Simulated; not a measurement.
# Ca2Si3Ag: a trial structure relaxed, part 2 of 2

Aim: relax Ca2Si3Ag from this start, ScCo3B2 type (P6/mmm, No. 191), and see where it ends.

DFT PBE, scalar-relativistic, plane waves, PAW. The steps go on from the part before.

## 4. Rough relaxation on the coarse mesh

Input file input.yaml:

```yaml
crystal:
  lattice:
    - [5.6313120094, 0.0, 0.0]
    - [-2.8156560047, 4.8768592568, 0.0]
    - [0.0, 0.0, 4.9860769652]
  atoms:
    - { symbol: Ca, position: [0.3333333333, 0.6666666667, 0.0] }
    - { symbol: Ca, position: [0.6666666667, 0.3333333333, 0.0] }
    - { symbol: Si, position: [0.5, 0.0, 0.5] }
    - { symbol: Si, position: [0.5, 0.5, 0.5] }
    - { symbol: Si, position: [0.0, 0.5, 0.5] }
    - { symbol: Ag, position: [0.0, 0.0, 0.0] }
basis:
  ecutwfc: 420
kpoints:
  mp_grid: { grid: [6, 6, 4] }
hamiltonian:
  xc: pbe
scf:
  occupations: { method: gaussian, width: 0.1 }
  lower_state_search: "off"
output:
  forces: true
  stress: true
  eigenvalues: true
relax:
  adjacent_minimum: "off"
  f_tol: 0.04
  max_steps: 70
  cell: { stress_tol: 0.4 }
```

Launch:

```console
$ dft run input.yaml --threads 1 --pin off --max-ram 2560MiB --backend cpu --events-out ev --progress --plain --runs-dir out
```

Standard output, cut to the lines that bear on the results:

```text
Warning: RAYON_NUM_THREADS=1 ignored (pool sized by the plan → 1); use --threads N
[...]
Pseudopotentials: kind: paw
Pseudopotential: Ca, paw, valence charge 10, recommended cutoff 420 eV (normal), Ca.paw
Pseudopotential: Si, paw, valence charge 4, recommended cutoff 420 eV (normal), Si.paw
Pseudopotential: Ag, paw, valence charge 19, recommended cutoff 420 eV (normal), Ag.paw
Functional definition: PBE
[...]
Crystal: 6 atoms, lattice volume = 136.933 Å³
Basis set: ecut = 420 eV, 2693 PW (Γ), exchange–correlation on 80×80×72 points (8 copies of the dense FFT grid, shifted against one another)
Bands: 32, of which v1, the nominal top of the filled ones, is band 26 counted from 1 (25 counted from 0)
Symmetry: 24 space group operations
Space group: P6/mmm (ITA 191), of the structure as read, at distance tolerance 5.2e-5 Å
k-points: 21 of 144
[...]
--- Stress (GPa, compression-positive) ---
        0.203211      -0.000000       0.000000
       -0.000000       0.203211       0.000000
        0.000000       0.000000      -0.078937
  P = ⅓ Tr σ = 0.1092 GPa (1.092 kbar)
--- Band table (eV; the first three rows and the last of 21) ---
[...]
--- Relaxed structure (3 steps of the walk, 3 accepted, 1 SCFs on fresh bases) ---
  F+E_penalty+E_count = -13130.42342658 eV   max|allowed force component| = 1.099e-17 eV/Å   (the final SCF, on the basis selected at the relaxed cell)
  cell:  # Å, volume = 134.8610 Å³
    - [5.524968775188635, 0.0, 0.0]
    - [-2.7624843875943177, 4.784763314429154, 0.0]
    - [0.0, 0.0, 5.101479028588403]
  atoms:
    - { symbol: Ca, position: [0.3333333333333333, 0.6666666666666667, 0.0] }
    - { symbol: Ca, position: [0.6666666666666667, 0.3333333333333333, 0.0] }
    - { symbol: Si, position: [0.5, 3.164094787490219e-35, 0.5] }
    - { symbol: Si, position: [0.5, 0.5, 0.5] }
    - { symbol: Si, position: [0.0, 0.5, 0.5] }
    - { symbol: Ag, position: [1.407567467206748e-35, -2.4099226821296037e-35, 0.0] }
```

Run time: 11 s. Hardware: 1 thread of Intel Xeon 6975P-C (Granite Rapids), shared host; peak memory 0.49 GiB.

Relaxation path:

| step | energy from step 1 (eV/cell) | largest force component (eV/Å) | pressure (GPa) | volume (Å³) |
| --- | --- | --- | --- | --- |
| 1 | 0.0000 | 0.0000 | 0.07 | 136.93 |
| 2 | -0.0269 | 0.0000 | -0.49 | 137.05 |
| 3 | -0.0301 | 0.0000 | 0.11 | 134.86 |
| 4 | -0.0298 | 0.0000 | 0.11 | 134.86 |

Step 1 is the start. Step 4 repeats the geometry before it on a plane-wave basis chosen anew for that cell, so its energy need not be comparable with the rows above.

|  | before | after | change |
| --- | --- | --- | --- |
| a (Å) | 5.631 | 5.525 | -1.9 % |
| b (Å) | 5.631 | 5.525 | -1.9 % |
| c (Å) | 4.986 | 5.101 | +2.3 % |
| volume (Å³/atom) | 22.82 | 22.48 | -1.5 % |
| shortest distance (Å) | 2.816 | 2.762 | -1.9 % |
| space group (0.01 Å) | P6/mmm | P6/mmm | same |

The run keeps the 24 symmetry operations of the start, so it could not have lowered the symmetry.

## 5. Relaxing cell and atoms

Input file input.yaml:

```yaml
crystal:
  lattice:
    - [5.5249687752, 0.0, 0.0]
    - [-2.7624843876, 4.7847633144, 0.0]
    - [0.0, 0.0, 5.1014790286]
  atoms:
    - { symbol: Ca, position: [0.3333333333, 0.6666666667, 0.0] }
    - { symbol: Ca, position: [0.6666666667, 0.3333333333, 0.0] }
    - { symbol: Si, position: [0.5, 0.0, 0.5] }
    - { symbol: Si, position: [0.5, 0.5, 0.5] }
    - { symbol: Si, position: [0.0, 0.5, 0.5] }
    - { symbol: Ag, position: [0.0, 0.0, 0.0] }
basis:
  ecutwfc: 420
kpoints:
  mp_grid: { grid: [12, 12, 8] }
hamiltonian:
  xc: pbe
scf:
  occupations: { method: gaussian, width: 0.1 }
output:
  forces: true
  stress: true
  eigenvalues: true
relax:
  adjacent_minimum: "off"
  f_tol: 0.01
  max_steps: 80
  cell: { stress_tol: 0.05 }
```

Launch:

```console
$ dft run input.yaml --threads 1 --pin off --max-ram 2560MiB --backend cpu --events-out ev --progress --plain --runs-dir out
```

Standard output, cut to the lines that bear on the results:

```text
Warning: RAYON_NUM_THREADS=1 ignored (pool sized by the plan → 1); use --threads N
[...]
Pseudopotentials: kind: paw
Pseudopotential: Ca, paw, valence charge 10, recommended cutoff 420 eV (normal), Ca.paw
Pseudopotential: Si, paw, valence charge 4, recommended cutoff 420 eV (normal), Si.paw
Pseudopotential: Ag, paw, valence charge 19, recommended cutoff 420 eV (normal), Ag.paw
Functional definition: PBE
[...]
Crystal: 6 atoms, lattice volume = 134.861 Å³
Basis set: ecut = 420 eV, 2651 PW (Γ), exchange–correlation on 80×80×72 points (8 copies of the dense FFT grid, shifted against one another)
Bands: 32, of which v1, the nominal top of the filled ones, is band 26 counted from 1 (25 counted from 0)
Symmetry: 24 space group operations
Space group: P6/mmm (ITA 191), of the structure as read, at distance tolerance 5.1e-5 Å
k-points: 95 of 1152
[...]
--- Stress (GPa, compression-positive) ---
       -0.043781      -0.000000       0.000000
        0.000000      -0.043781       0.000000
        0.000000       0.000000      -0.048678
  P = ⅓ Tr σ = -0.0454 GPa (-0.454 kbar)
--- Band table (eV; the first three rows and the last of 95) ---
[...]
--- Relaxed structure (2 steps of the walk, 2 accepted, 1 SCFs on fresh bases) ---
  F+E_penalty+E_count = -13130.42260633 eV   max|allowed force component| = 8.866e-18 eV/Å   (the final SCF, on the basis selected at the relaxed cell)
  cell:  # Å, volume = 135.1327 Å³
    - [5.5234388667301015, 0.0, 0.0]
    - [-2.7617194333650508, 4.783438374838599, 0.0]
    - [0.0, 0.0, 5.114587453799886]
  atoms:
    - { symbol: Ca, position: [0.3333333333333333, 0.6666666666666667, 0.0] }
    - { symbol: Ca, position: [0.6666666666666667, 0.3333333333333333, 0.0] }
    - { symbol: Si, position: [0.5, -4.61212934251784e-36, 0.5] }
    - { symbol: Si, position: [0.5, 0.5, 0.5] }
    - { symbol: Si, position: [0.0, 0.5, 0.5] }
    - { symbol: Ag, position: [2.3408249352605505e-36, -2.0964224284172003e-36, 0.0] }
```

It took 32 s on 1 thread of Intel Xeon 6975P-C (Granite Rapids), shared host; peak memory 0.66 GiB.

Relaxation path:

```
step  E - E(step 1) (eV/cell)  largest force component (eV/Å)  pressure (GPa)  volume (Å³)
   1                   0.0000                          0.0000            0.08       134.86
   2                  -0.0002                          0.0000           -0.05       135.13
   3                  -0.0002                          0.0000           -0.05       135.13
```

Step 1 is the start. Step 3 repeats the geometry before it on a plane-wave basis chosen anew for that cell, so its energy need not be comparable with the rows above.

|  | before | after | change |
| --- | --- | --- | --- |
| a (Å) | 5.525 | 5.523 | 0.0 % |
| b (Å) | 5.525 | 5.523 | 0.0 % |
| c (Å) | 5.101 | 5.115 | +0.3 % |
| volume (Å³/atom) | 22.48 | 22.52 | +0.2 % |
| shortest distance (Å) | 2.762 | 2.762 | 0.0 % |
| space group (0.01 Å) | P6/mmm | P6/mmm | same |

Forces and stress were held to the start's 24 operations: a distortion of lower symmetry was not tested.

## 6. Results

The summary covers parts 1 to 2. Changes of volume or cell count from the first structure of part 1.

Formation energies count from the elements, computed with the same settings in runs not shown here.

| quantity | value |
| --- | --- |
| cell | a = 5.523 Å, b = 5.523 Å, c = 5.115 Å, α = 90.00°, β = 90.00°, γ = 120.00° |
| space group | P6/mmm (No. 191) |
| volume | 22.52 Å³/atom |
| gap on the mesh | none (metal) |
| formation energy from the elements | +0.215 eV/atom |

In words: The space group stayed P6/mmm, and from the first guess the volume went from 21.38 to 22.52 Å³/atom. The formation energy of +0.21 eV/atom is positive, so the elements lie lower than this structure; another structure of the compound can lie lower.
